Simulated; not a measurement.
# Phosphorus, fcc: HSE06 at the PBE geometry

Aim: see what exact exchange does to the levels, and what it costs. Spin polarisation is left out. The geometry was relaxed under PBE beforehand and is kept. Exact exchange is dear, so the k-mesh is coarse, and PBE is run on the same mesh for comparison.

Computed with the unnamed code (DFT, plane waves (420 eV) with PBE-made PAW files, scalar-relativistic; functionals as named at each step, unless a step says otherwise).

## Step 1: The starting structure

Symmetry: Fm-3m, No. 225, cubic system. Conventional cell: a = 3.875 Å, b = 3.875 Å, c = 3.875 Å, α = 90.00°, β = 90.00°, γ = 90.00°. P (site symmetry m-3m) is surrounded by 12 P at 2.74 Å.

Coordinates:

```
CELL_PARAMETERS angstrom
0.00000 1.93755 1.93755
1.93755 0.00000 1.93755
1.93755 1.93755 0.00000
ATOMIC_POSITIONS crystal
P 0.00000 0.00000 0.00000
```

## Step 2: PBE, coarse mesh

The run with PBE.

input.yaml

```yaml
crystal:
  lattice:
    - [0.0, 1.9375504382, 1.9375504382]
    - [1.9375504382, 0.0, 1.9375504382]
    - [1.9375504382, 1.9375504382, 0.0]
  atoms:
    - { symbol: P, position: [0.0, 0.0, 0.0] }
hamiltonian:
  xc: pbe
  pseudopotentials:
    kind: paw
    paw:
      P: "pseudopotentials/P.paw"
basis:
  ecutwfc: 420
  fft_grid_basis: typed
kpoints:
  mp_grid: { grid: [7, 7, 7], shift: [0, 0, 0] }
magnetization:
  spin_polarized: false
scf:
  occupations: { method: fermi_dirac, width: 0.1 }
```

The run is started by

```bash
$ dft run input.yaml --threads 4 --pin off --max-ram 8192MiB --backend cpu --events-out ev --progress --plain --runs-dir out
```

Output:

```text
Warning: RAYON_NUM_THREADS=4 ignored (pool sized by the plan → 4); use --threads N
Engine: dft, aarch64-unknown-linux-gnu
Pseudopotentials: kind: paw
Pseudopotential: P, paw, valence charge 5, recommended cutoff 420 eV (normal), <dir>
Functional definition: PBE
  parameter kappa = 0.804
  parameter beta = 0.06672455060314922
  exchange = pbe_x(kappa = kappa, mu = beta*pi^2/3)
  correlation = pbe_c(beta = beta)
Crystal: 1 atoms, lattice volume = 14.548 Å³
Basis set: ecut = 420 eV, 283 PW (Γ)
Bands: 7, of which v1, the nominal top of the filled ones, is band 3 counted from 1 (2 counted from 0)
Symmetry: 48 space group operations
Space group: Fm-3m (ITA 225), of the structure as read, at distance tolerance 2.4e-5 Å
k-points: 20 of 343
Non-local potential: P, projectors of the file, l = 0: 2, l = 1: 2, l = 2: 2
PAW form: soft (Blöchl's): semilocal exchange-correlation on the pseudo side does not see the compensation charge
PAW one-centre angular grid: P, 110 points (default); XC on 64 Gauss nodes
Initial density: superposition of atomic densities (neutral atoms: chi_scale 0, normalization atom), corrected by the library's trained network
Initial wavefunctions: pseudopotential atomic-orbital guess
Functional: x = pbe(κ = 0.804, μ = 0.2195149727645171), c = pbe(β = 0.06672455060314922)
SCF iter   1: F=—  HF=-754.873596 eV  |F-HF|=—  |Δ(HF+E_count)|=         —  Δρ=2.33e-3  dr2=6.46e-4  ethr=1.77e-3  ⟨swp⟩=6.2  Hψ=1311  notcnv=0
preconditioner: auto → none  [insulator: Δε(μ)=0.476 eV  Ē_g=15.217 eV  σ=0.100 eV  W_gap=0.67  n_scr=0 (ndim 8)  ℏωp=21.8 eV  f_vac=0.000  D(μ)=0.56/eV (n_scr^D=0)  ε∞_Penn≈3.0]
SCF iter   2: F=—  HF=-754.873617 eV  |F-HF|=—  |Δ(HF+E_count)|=   2.08e-5  Δρ=1.18e-3  dr2=1.61e-4  ethr=1.29e-5  ⟨swp⟩=1.6  Hψ=318  notcnv=0
SCF iter   3: F=—  HF=-754.873646 eV  |F-HF|=—  |Δ(HF+E_count)|=   2.83e-5  Δρ=1.69e-4  dr2=4.03e-6  ethr=3.23e-6  ⟨swp⟩=2.1  Hψ=176  notcnv=0
SCF iter   4: F=—  HF=-754.873646 eV  |F-HF|=—  |Δ(HF+E_count)|=   8.97e-7  Δρ=7.84e-5  dr2=7.88e-7  ethr=8.06e-8  ⟨swp⟩=1.1  Hψ=134  notcnv=0
iter 5 did not close the SCF: its close was put off for the readings that it lacked (scf_convergence_deferred on its scf_iter line)
SCF iter   5: F=-754.873646 eV  HF=-754.873646 eV  |F-HF|=4.89e-11  |Δ(HF+E_count)|=   3.91e-7  Δρ=1.96e-6  dr2=3.37e-10  ethr=1.58e-8  ⟨swp⟩=2.1  Hψ=174  notcnv=0
SCF iter   6: F=-754.873646 eV  HF=-754.873646 eV  |F-HF|=9.09e-13  |Δ(HF+E_count)|=  4.48e-11  Δρ=1.95e-7  dr2=4.52e-12  ethr=6.74e-12  ⟨swp⟩=1.0  Hψ=372  notcnv=0
SCF 1 converged in 6 iterations: F = -754.873646 eV  dr2 = 4.52e-12
SCF converged after 6 iterations
Free energy (F): -754.873646 eV
Harris-Foulkes:  -754.873646 eV  (|F-HF|=9.09e-13)
Internal energy: -754.854937 eV  (E = F + TS)
E sigma→0 (E₀):  -754.864291 eV
Entropy (-TS):   -0.018709 eV (-18.709 meV/atom)
Fermi energy:    10.701145 eV
--- Per-component energies (eV) ---
  E_band       = 23.468575
  E_kinetic    = 69.155304
  E_local      = -17.137648  (includes V_loc(G=0)·N_el)
  E_nonlocal   = 33.459225
  E_hartree    = 2.933201
  E_xc         = -61.130591
  E_vxc        = -60.454577  (∫ρ·V_xc dr)
  E_paw        = -569.170981  (= ΣΔE_a)
  E_vpaw       = -7.420142  (= ΣTr[D̂ρ^β])
  E_aug_tail   = 0.000004  (compensation charges beyond the density's cutoff)
  E_ewald      = -212.963451
  E_smearing   = -0.018709  (= −TS)
  E_closure    = 0.000000  (closes the sum)
  Σ components = -754.873646   (vs F -754.873646, Δ=0.00e0)
```

Run time: 0.15 s. Hardware: 4 threads of Arm Neoverse V2, shared host; peak memory 0.22 GiB.

## Step 3: HSE06, coarse mesh

The run with HSE06.

Edit input.yaml of step 2 so:

```diff
@@ -8,3 +8,3 @@
 hamiltonian:
-  xc: pbe
+  xc: hse06
   pseudopotentials:
@@ -22 +22,6 @@
   occupations: { method: fermi_dirac, width: 0.1 }
+output:
+  write_density: true
+  write_potential: true
+  elf: true
+  volumetric_format: npy
```

The run is started by

```bash
$ dft run input.yaml --threads 4 --pin off --max-ram 8192MiB --backend cpu --events-out ev --progress --plain --runs-dir out
```

Output:

```text
Warning: RAYON_NUM_THREADS=4 ignored (pool sized by the plan → 4); use --threads N
Engine: dft, aarch64-unknown-linux-gnu
Pseudopotentials: kind: paw
Pseudopotential: P, paw, valence charge 5, recommended cutoff 420 eV (normal), <dir>
Functional definition: HSE06
  parameter a = 0.25
  parameter omega = 0.11/bohr
  exchange = pbe_x - a*pbe_x_sr(omega) + a*exact_x_sr(omega)
  correlation = pbe_c
Crystal: 1 atoms, lattice volume = 14.548 Å³
Basis set: ecut = 420 eV, 283 PW (Γ)
Bands: 7, of which v1, the nominal top of the filled ones, is band 3 counted from 1 (2 counted from 0)
Symmetry: 48 space group operations
Space group: Fm-3m (ITA 225), of the structure as read, at distance tolerance 2.4e-5 Å
k-points: 20 of 343
Non-local potential: P, projectors of the file, l = 0: 2, l = 1: 2, l = 2: 2
PAW form: soft (Blöchl's): semilocal exchange-correlation on the pseudo side does not see the compensation charge
PAW frozen core: P, regenerated for the run's functional, and the local potential with it (the file was generated under x = pbe(κ = 0.804, μ = 0.2195149727645171), c = pbe(β = 0.06672455060314922))
PAW one-centre angular grid: P, 110 points (default); XC on 64 Gauss nodes
Initial density: superposition of atomic densities (neutral atoms: chi_scale 0, normalization atom), corrected by the library's trained network
Initial wavefunctions: pseudopotential atomic-orbital guess
Functional: x = pbe(κ = 0.804, μ = 0.2195149727645171), c = pbe(β = 0.06672455060314922), warm-up for x = pbe(κ = 0.804, μ = 0.2195149727645171) + 0.25 (exact − pbe) at short range (hse, ω = 0.20786987370883472 Å⁻¹), c = pbe(β = 0.06672455060314922); HSE06 as pw.x's `hse` composes it (authors' and Libxc's form: `xc: wpbeh`)
SCF iter   1: F=—  HF=-754.874652 eV  |F-HF|=—  |Δ(HF+E_count)|=         —  Δρ=2.71e-3  dr2=9.80e-4  ethr=1.77e-3  ⟨swp⟩=6.7  Hψ=664  notcnv=0
preconditioner: auto → none  [insulator: Δε(μ)=0.479 eV  Ē_g=15.222 eV  σ=0.100 eV  W_gap=0.67  n_scr=0 (ndim 8)  ℏωp=21.8 eV  f_vac=0.000  D(μ)=0.56/eV (n_scr^D=0)]
SCF iter   2: F=—  HF=-754.874557 eV  |F-HF|=—  |Δ(HF+E_count)|=   9.49e-5  Δρ=1.20e-3  dr2=1.75e-4  ethr=1.96e-5  ⟨swp⟩=2.0  Hψ=190  notcnv=0
iter 3 solved again at ethr=1.83e-8 eV; its pass at ethr=3.50e-6 eV (dr2=9.14e-7 eV) is discarded
SCF iter   3: F=—  HF=-754.874572 eV  |F-HF|=—  |Δ(HF+E_count)|=   1.46e-5  Δρ=1.25e-4  dr2=1.01e-6  ethr=1.83e-8  ⟨swp⟩=3.0  Hψ=416  notcnv=0
SCF iter   4: F=—  HF=-754.874572 eV  |F-HF|=—  |Δ(HF+E_count)|=   7.44e-7  Δρ=1.92e-5  dr2=4.51e-8  ethr=1.83e-8  ⟨swp⟩=3.0  Hψ=209  notcnv=0
SCF iter   5: F=-754.874572 eV  HF=-754.874572 eV  |F-HF|=2.33e-10  |Δ(HF+E_count)|=   1.81e-8  Δρ=2.53e-6  dr2=7.22e-10  ethr=9.03e-10  ⟨swp⟩=2.0  Hψ=185  notcnv=0
SCF 1 converged in 5 iterations: F = -754.874572 eV  dr2 = 7.22e-10
Initial density: handed on by an earlier stage of this run
Initial wavefunctions: those handed on with the density
Functional: x = pbe(κ = 0.804, μ = 0.2195149727645171) + 0.25 (exact − pbe) at short range (hse, ω = 0.20786987370883472 Å⁻¹), c = pbe(β = 0.06672455060314922); HSE06 as pw.x's `hse` composes it (authors' and Libxc's form: `xc: wpbeh`)
Exchange kernel: α = 0.2500, screened, ω = 0.2079 Å⁻¹, Wigner–Seitz truncation, v(0) = 1042.5110 eV·Å³, q-mesh 7×7×7, nearest image of the exchange supercell L = 19.18 Å, pair-density grid 12×12×12, without the augmentation charges, whose exchange is taken in its separable form by FFT convolution over the k-point mesh (sized by the pseudopotential files, 15×15×15 at the most), smooth part of the exact exchange by density-matrix convolution
Frozen-core exchange: fock
iter 1 solved again at ethr=6.08e-5 eV; its pass at ethr=1.00e-1 eV (dr2=3.04e-3 eV) is discarded
SCF iter   1: F=—  HF=-755.112846 eV  |F-HF|=—  |Δ(HF+E_count)|=         —  Δρ=4.58e-3  dr2=3.34e-3  ethr=6.08e-5  ⟨swp⟩=3.5  Hψ=670  notcnv=0
preconditioner: auto → none  [insulator: Δε(μ)=0.583 eV  Ē_g=16.911 eV  σ=0.100 eV  W_gap=0.67  n_scr=0 (ndim 8)  ℏωp=21.8 eV  f_vac=0.000  D(μ)=0.52/eV (n_scr^D=0)]
SCF iter   2: F=—  HF=-755.111374 eV  |F-HF|=—  |Δ(HF+E_count)|=   1.47e-3  Δρ=1.68e-3  dr2=4.51e-4  ethr=6.08e-5  ⟨swp⟩=2.0  Hψ=185  notcnv=0
SCF iter   3: F=—  HF=-755.111725 eV  |F-HF|=—  |Δ(HF+E_count)|=   3.51e-4  Δρ=3.70e-4  dr2=2.18e-5  ethr=8.11e-6  ⟨swp⟩=2.0  Hψ=185  notcnv=0
SCF iter   4: F=-755.111716 eV  HF=-755.111716 eV  |F-HF|=1.78e-9  |Δ(HF+E_count)|=   8.65e-6  Δρ=3.72e-5  dr2=1.21e-7  ethr=3.83e-7  ⟨swp⟩=3.0  Hψ=231  notcnv=0
SCF 2 stopped early in 4 iterations: F = -755.111716 eV  dr2 = 1.21e-7
hybrid outer 1: dexx = +6.231e-4 eV, tail = 5.61e-7 eV
Exchange kernel: α = 0.2500, screened, ω = 0.2079 Å⁻¹, Wigner–Seitz truncation, v(0) = 1042.5110 eV·Å³, q-mesh 7×7×7, nearest image of the exchange supercell L = 19.18 Å, pair-density grid 12×12×12, without the augmentation charges, whose exchange is taken in its separable form by FFT convolution over the k-point mesh (sized by the pseudopotential files, 15×15×15 at the most), smooth part of the exact exchange by density-matrix convolution
Frozen-core exchange: fock
SCF iter   1: F=—  HF=-755.111721 eV  |F-HF|=—  |Δ(HF+E_count)|=         —  Δρ=6.34e-6  dr2=2.40e-9  ethr=5.61e-8  ⟨swp⟩=5.6  Hψ=522  notcnv=0
preconditioner: auto → none  [insulator: Δε(μ)=0.578 eV  Ē_g=16.910 eV  σ=0.100 eV  W_gap=0.67  n_scr=0 (ndim 8)  ℏωp=21.8 eV  f_vac=0.000  D(μ)=0.52/eV (n_scr^D=0)]
SCF iter   2: F=-755.111721 eV  HF=-755.111721 eV  |F-HF|=9.29e-11  |Δ(HF+E_count)|=  5.21e-10  Δρ=4.32e-6  dr2=9.60e-10  ethr=4.42e-11  ⟨swp⟩=3.2  Hψ=239  notcnv=0
SCF 3 converged in 2 iterations: F = -755.111721 eV  dr2 = 9.60e-10
hybrid outer 2: dexx = +3.725e-9 eV, tail = 2.35e-9 eV, Δε = 5.17e-4 eV (about 4.13e-5 eV left of the loop's levels)
hybrid SCF converged: 2 outer / 6 inner (+5 warm-up), last move |dexx| = 3.73e-9 eV, tail = 2.35e-9 eV
Stability not checked: this state was not tested for a lower state beside it, because the functional holds exact exchange (a hybrid, or Hartree-Fock), whose exchange loop this test does not read (fock_operator; see scf.lower_state_search)
Free energy (F): -755.111721 eV
Frozen-core exchange: fock
Harris-Foulkes:  -755.111721 eV  (|F-HF|=9.29e-11)
Internal energy: -755.094765 eV  (E = F + TS)
E sigma→0 (E₀):  -755.103243 eV
Entropy (-TS):   -0.016956 eV (-16.956 meV/atom)
Fermi energy:    10.639224 eV
--- Per-component energies (eV) ---
  E_band       = 19.060442
  E_kinetic    = 68.518218
  E_local      = -16.047463  (includes V_loc(G=0)·N_el)
  E_nonlocal   = 33.007343
  E_hartree    = 2.773674
  E_xc         = -49.904581
  E_vxc        = -49.147282  (∫ρ·V_xc dr)
  E_exx        = -7.635062  (= α·E_x^exact, valence–valence)
  E_paw        = -572.767795  (= ΣΔE_a)
  E_vpaw       = -7.547640  (= ΣTr[D̂ρ^β])
  E_aug_tail   = 0.000004  (compensation charges beyond the density's cutoff)
  E_ewald      = -212.963451
  E_core_change = -0.075652  (= ΣΔE_core)
  E_smearing   = -0.016956  (= −TS)
  E_closure    = -0.000000  (closes the sum)
  Σ components = -755.111721   (vs F -755.111721, Δ=-1.14e-13)
--- Band table (eV; the first three rows and the last of 20) ---
  k-point 0: bands = ["-7.2309", "18.9101", "18.9101", "18.9101", "23.4225"]
  k-point 1: bands = ["-6.6061", "14.8445", "18.1441", "18.1441", "23.4828"]
  k-point 2: bands = ["-4.7485", "8.7169", "17.1844", "17.1844", "22.9340"]
  k-point 19: bands = ["2.3622", "5.5770", "6.0457", "10.2911", "21.5145"]
  guard bands above this table: 2 of the run's 7 bands. The solve was not asked for them (output.publish_guard_bands: true or output.eigenvalues: true publishes all)
```

Wall time 1.6 s (4 threads of Arm Neoverse V2, shared host); peak memory 0.47 GiB.

Axes a, b and c in the maps are those of this run's conventional cell (a, b, c = 3.875, 3.875, 3.875 Å).

Density in a lattice plane of the grid's cell (edges 3.88 and 3.88 Å, at 0.000 of the third edge), which holds P.

Ten even steps from '0' (0.03 e/Å³) to '9' (0.66 e/Å³):
```
025898642211111224689852
568997542211111224579986
999986433222222233468999
998765433333333333456789
665544444556665544444556
333333456789998765433333
222233468999999986433222
111224579986568997542211
111224689852025898642211
111224689730003798642211
111224689852025898642211
111224579986568997542211
222233468999999986433222
333333456789998765433333
665544444556665544444556
998765433333333333456789
999986433222222233468999
568997542211111224579986
025898642211111224689852
003798642211111224689730
```
Columns run along the first of these edges and rows up along the second, over one cell in 24 and 20 even steps from the bottom left corner. Atoms in the plane (fractional): P at (0.00, 0.00), P at (0.50, 0.50).

ELF in the same plane.

Ten even steps from '0' (0.00) to '9' (0.78):
```
001589864211111246898510
125899853221112235899852
789998753333333335789998
999987544556665544578999
888765556788888765556788
665544578999999987544556
333335789998789998753333
112235899852125899853221
111246898510001589864211
111246898400000489864211
111246898510001589864211
112235899852125899853221
333335789998789998753333
665544578999999987544556
888765556788888765556788
999987544556665544578999
789998753333333335789998
125899853221112235899852
001589864211111246898510
000489864211111246898400
```
Columns run along the first of these edges and rows up along the second, over one cell in 24 and 20 even steps from the bottom left corner. Atoms in the plane (fractional): P at (0.00, 0.00), P at (0.50, 0.50).

Both are smooth fields of the valence electrons: close to the nuclei they are not physical.

Outside the cores ELF peaks at 0.80 in the shell around P, 0.8 Å from P.

## Step 4: The functionals compared

| functional | gap on the mesh | Fermi energy (eV) | SCF cycles | exchange loops | CPU time |
| --- | --- | --- | --- | --- | --- |
| PBE | none (levels filled in part) | 10.701 | 6 | - | 0.27 s |
| HSE06 | none (levels filled in part) | 10.639 | 11 | 2 | 4.6 s |

## Step 5: Outcome

| quantity | value |
| --- | --- |
| PBE: gap | none (levels filled in part) |
| HSE06: gap | none (levels filled in part) |
| HSE06: SCF cycles, exchange loops | 11, 2 |
| HSE06: CPU time over that of PBE | 17 |
| HSE06: relative to black phosphorus | +1049 meV/atom |

Neither PBE nor HSE06 shows a clean gap on this mesh. HSE06 cost 17 times the CPU time of PBE. The exchange operator of HSE06 was renewed in 2 outer loops. The dense-mesh value adds +33.6 meV/atom, the change that PBE shows between the coarse mesh and its own dense run (not shown). Under HSE06 it lies 1049 meV/atom above black phosphorus (computed apart in the same way); on such meshes a few tens of meV are uncertain for metals. Absolute energies differ from functional to functional, by eV per atom at times, and say nothing by themselves.
